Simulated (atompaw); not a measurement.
# Se: generating and testing a PAW (atompaw) potential

Do these settings give a usable potential? It is generated, then checked for scattering, ghosts and hardness.

The numbers are computed with atompaw 4.2.0.5 (PBE, scalar-relativistic, spin-unpolarised reference atom).

## 1. Starting point

Typed settings, in words:

| Quantity | Value |
| --- | --- |
| element | selenium (Se, Z = 34) |
| type | PAW |
| frozen core | [Ar] 3d10 |
| valence charge | 6 |
| reference configuration | 4s2 4p4 |
| partial waves | 4s (bound); 4s channel at -0.9 Ry; 4p (bound); 4p channel at 1.9 Ry; 4d channel at -0.1 Ry; 4d channel at 1 Ry |
| local potential | troulliermartins scheme with l = 3 at 0 Ry, radius 1.70 bohr |
| core correction | smooth core density matched at 1.20 bohr |
| augmentation charge | sinc compensation charge, radius 1.90 bohr; PAW radius 2.30 bohr; waves and projectors: bloechl |

## 2. The generation run

The input, Se.input:

```
Se 34
GGA-PBE scalarrelativistic loggrid 1500 logderivrange -3 5 201
4 4 3 0 0 0
4 1 4
0 0 0
c
c
c
v
c
c
v
c
2
2.30 1.90 1.70 1.20
y
-0.9
n
y
1.9
n
y
-0.1
y
1
n
bloechl sinc
3 0 troulliermartins
PWSCFOUT
UPFDX 0.0125d0 UPFXMIN -7.d0 UPFZMESH 34.d0
END
```

The run is started by

```sh
atompaw < Se.input > Se.log
```

The output, the file Se (summary file):

```text
 Completed calculations for Se (AE)

 Exchange-correlation type: GGA, Perdew-Burke-Ernzerhof

 Radial integration grid is logarithmic 
 r0 =   2.4881001E-04 h =   8.4595402E-03   n =      1500 rmax =   8.0000000E+01

 Scalar relativistic calculation

 AEatom converged in  43 iterations
   nz     =  34.00
   delta  =       3.205050692312E-16

 All Electron Orbital energies:         
  n  l      occupancy      energy
  1  0      2.0000000E+00 -9.1911085E+02
  2  0      2.0000000E+00 -1.1812693E+02
  3  0      2.0000000E+00 -1.5692922E+01
  4  0      2.0000000E+00 -1.2706009E+00
  2  1      6.0000000E+00 -1.0389866E+02
  3  1      6.0000000E+00 -1.1243822E+01
  4  1      4.0000000E+00 -4.7858400E-01
  3  2      1.0000000E+01 -3.9046079E+00

 Total energy
   Total                    :    -4859.92702263405772

 ---
 Completed calculations for Se (SC)

 Exchange-correlation type: GGA, Perdew-Burke-Ernzerhof

 Radial integration grid is logarithmic 
 r0 =   2.4881001E-04 h =   8.4595402E-03   n =      1500 rmax =   8.0000000E+01

 Scalar relativistic calculation

 SCatom converged in   2 iterations
   nz     =  34.00
   delta  =       9.405456293646E-17

 Valence Electron Orbital energies:         
  n  l      occupancy      energy
   4  0      2.0000000E+00 -1.2706009E+00
   4  1      4.0000000E+00 -4.7858400E-01

 Total energy
   Total                    :    -4859.92702263213778
   Valence                  :     -189.06481013767865

 PAW parameters: 
       lmax =            2
         rc =    2.3102938384952694     
        irc =         1081
   rc_shape =    1.9017645448821698     
    rc_vloc =    1.7036839427216655     
    rc_core =    1.2042912678056923     
   Vloc: Norm-conserving Troullier-Martins with l= 3;e=   0.0000E+00
   Projector type: Bloechl + Gram-Schmidt ortho.
   Sinc^2 compensation charge shape zeroed at   1.9018E+00

 Number of basis functions     6
 No.   n  nodes  l      Energy         Cp coeff         Occ
  1    4    3    0   -0.1270601E+01 -0.1220840E+02  0.2000000E+01
  2  999    4    0   -0.9000000E+00  0.1706218E+01  0.0000000E+00
  3    4    2    1   -0.4785840E+00 -0.8034014E+01  0.4000000E+01
  4  999    3    1    0.1900000E+01 -0.1057636E+02  0.0000000E+00
  5  999    1    2   -0.1000000E+00 -0.5151200E+01  0.0000000E+00
  6  999    2    2    0.1000000E+01  0.1540695E+02  0.0000000E+00

 Eigenvalues of overlap operator (in the basis of projectors):
    1        8.99961429E-05
    2        3.27123346E-02
    3        8.68068847E-02
    4        2.68435664E-01
    5        1.00457573E+00
    6        3.84723485E+00

 Orbital leakage outside PAW augmentation regions
   orb  is_core?  %out_of_sphere
   1 0    T           0.00
   2 0    T           0.00
   3 0    T           0.00
   4 0    F          19.75
   2 1    T           0.00
   3 1    T           0.00
   4 1    F          42.36
   3 2    T           0.08

 Summary of PAW energies
   Total valence energy     :   -189.06481962943184
   Smooth energy            :    -17.91376833716526
   One center               :   -171.15105129226657
   Smooth kinetic           :     14.52779473721159
   Vloc energy              :    -18.63266777265524
   Smooth exch-corr         :    -20.09604834789057
   One-center xc            :   -155.50658873945918
```

It took 7.4 s on 1 thread of Intel Xeon Platinum 8488C, shared host.

All-electron and pseudo partial waves u(r) = r·R(r), from the program's wave files:

```csv
r (bohr),4s AE,4s PS
0.088,0.1632,0.2310
0.177,0.1826,0.4578
0.265,-0.1175,0.6678
0.354,-0.3456,0.8585
0.442,-0.4018,1.0182
0.531,-0.3229,1.1443
0.619,-0.1692,1.2306
0.708,0.0156,1.2784
0.796,0.1977,1.2902
0.885,0.3643,1.2724
0.973,0.5039,1.2335
1.062,0.6175,1.1811
1.150,0.7032,1.1240
1.238,0.7649,1.0671
1.327,0.8060,1.0134
1.415,0.8286,0.9656
1.504,0.8363,0.9223
1.592,0.8316,0.8831
1.681,0.8168,0.8457
1.769,0.7947,0.8096
1.858,0.7665,0.7733
1.946,0.7344,0.7371
2.035,0.6992,0.7000
2.123,0.6627,0.6628
2.212,0.6248,0.6248
2.300,0.5873,0.5873
```

## 3. Scattering by logarithmic derivatives

Taken from the files of the generation run. The phase is arctan(r·u′/u) with u = r·R, unwrapped, with energies in Ry. A pole is an energy at which the radial function vanishes at the test radius. The pseudo phase is shifted by a multiple of π to meet the all-electron one at the reference energy. Levels narrower than the energy grid can be missing from the poles. Where the grid stepped over a known ghost or core level, its pole and its step of π were put in at the level's energy. The last column is the largest difference on the grid between −1 and +1 Ry.

| channel | radius (bohr) | reference (Ry) | poles AE | poles PS | window around the reference with phases within 0.05 rad (Ry) | largest difference near zero (rad) |
| --- | --- | --- | --- | --- | --- | --- |
| s | 2.31 | -1.27 | -0.22 | -1.30, -0.22 | -1.3 to 2.1 | 0.009 |
| p | 2.31 | -0.48 | 1.15 | 1.15 | below 4.6 | 0.000 |
| d | 2.31 | -0.10 | 3.51 | 3.76 | below 4.8 | 0.002 |

Phases (rad) along the scan:

```csv
E (Ry),s AE,s PS,p AE,p PS
-3.00,1.184,4.320,1.262,1.262
-2.52,1.063,4.199,1.215,1.214
-2.04,0.744,3.878,1.138,1.138
-1.56,-0.387,2.751,0.993,0.992
-1.08,-1.242,-1.242,0.628,0.628
-0.60,-1.481,-1.481,-0.371,-0.371
-0.12,-1.589,-1.588,-1.137,-1.137
0.36,-1.658,-1.655,-1.399,-1.399
0.84,-1.714,-1.706,-1.520,-1.520
1.32,-1.769,-1.752,-1.595,-1.595
1.80,-1.832,-1.800,-1.652,-1.652
2.28,-1.917,-1.856,-1.703,-1.703
2.76,-2.050,-1.925,-1.756,-1.756
3.24,-2.300,-2.022,-1.819,-1.820
3.72,-2.847,-2.169,-1.908,-1.911
4.20,-3.651,-2.414,-2.053,-2.067
4.68,-4.126,-2.837,-2.347,-2.401
```

## 4. Plane-wave convergence, by spherical Bessel functions

This step uses the generator's waves and projectors in a separate script. Basis: spherical Bessel functions vanishing at 20 bohr, q² up to the cutoff; potential fixed at the reference.

All-electron valence levels (Ry): 4s -1.2706, 4p -0.4786. The lowest levels of each channel (Ry) by cutoff; the last column sums, over occupied levels, occupation times the distance from the level at 400 Ry. A positive value at high cutoff is not a bound level.

```csv
cutoff (Ry),s #1,s #2,p #1,d #1,f #1,Σ f·Δε (mRy)
8,-1.2396,-0.0331,-0.3443,0.0662,0.1155,598.9
12,-1.2500,-0.0338,-0.3933,0.0661,0.1155,382.4
18,-1.2602,-0.0346,-0.4439,0.0661,0.1155,159.6
25,-1.2654,-0.0353,-0.4707,0.0661,0.1155,41.8
35,-1.2682,-0.0383,-0.4781,0.0661,0.1155,6.9
40,-1.2683,-0.6498,-0.4782,0.0661,0.1155,6.0
50,-1.2701,-1.0654,-0.4783,0.0661,0.1155,2.2
60,-1.2706,-1.0929,-0.4784,0.0661,0.1155,0.7
80,-1.2706,-1.2445,-0.4786,0.0661,0.1155,0.1
400,-1.3049,-1.2706,-0.4786,0.0661,0.1155,0.0
```

The sum stays within 10 mRy from 35 Ry and within 1 mRy from 60 Ry. The sum leaves out empty levels, which can need more. Ghost test: ghost state, bound below the all-electron valence or empty levels of the same l: s at -17.8 eV.

## 5. Outcome

| quantity | value |
| --- | --- |
| cutoffs for 10 and 1 mRy, occupied levels | 35 Ry and 60 Ry |
| bound ghosts | s at -17.75 eV |
| largest phase difference near zero energy, channels read | 0.009 rad |
| lowest eigenvalue of the overlap (Bessel basis) | 0.000 (s) |
| share of valence orbitals outside the PAW sphere | 4s 20 %, 4p 42 % |
| UPF file | written |

**Reading.** A bound ghost (s) makes it unfit for use: electrons can fall into a state that the atom doesn't have. The overlap operator is nearly singular (0.000). It counts as soft on the atom at that tolerance, with 35 Ry needed at the looser tolerance. The slowest occupied level is 4s: taken alone it needs 50 Ry to come within 1 mRy, against 35 Ry for 4p. Near zero energy the phases of the channels with partial waves agree within 0.009 rad. The pseudo curves have a pole with no partner nearby in the atom's: s at -1.30 Ry. All of this concerns the isolated atom, not yet a solid.
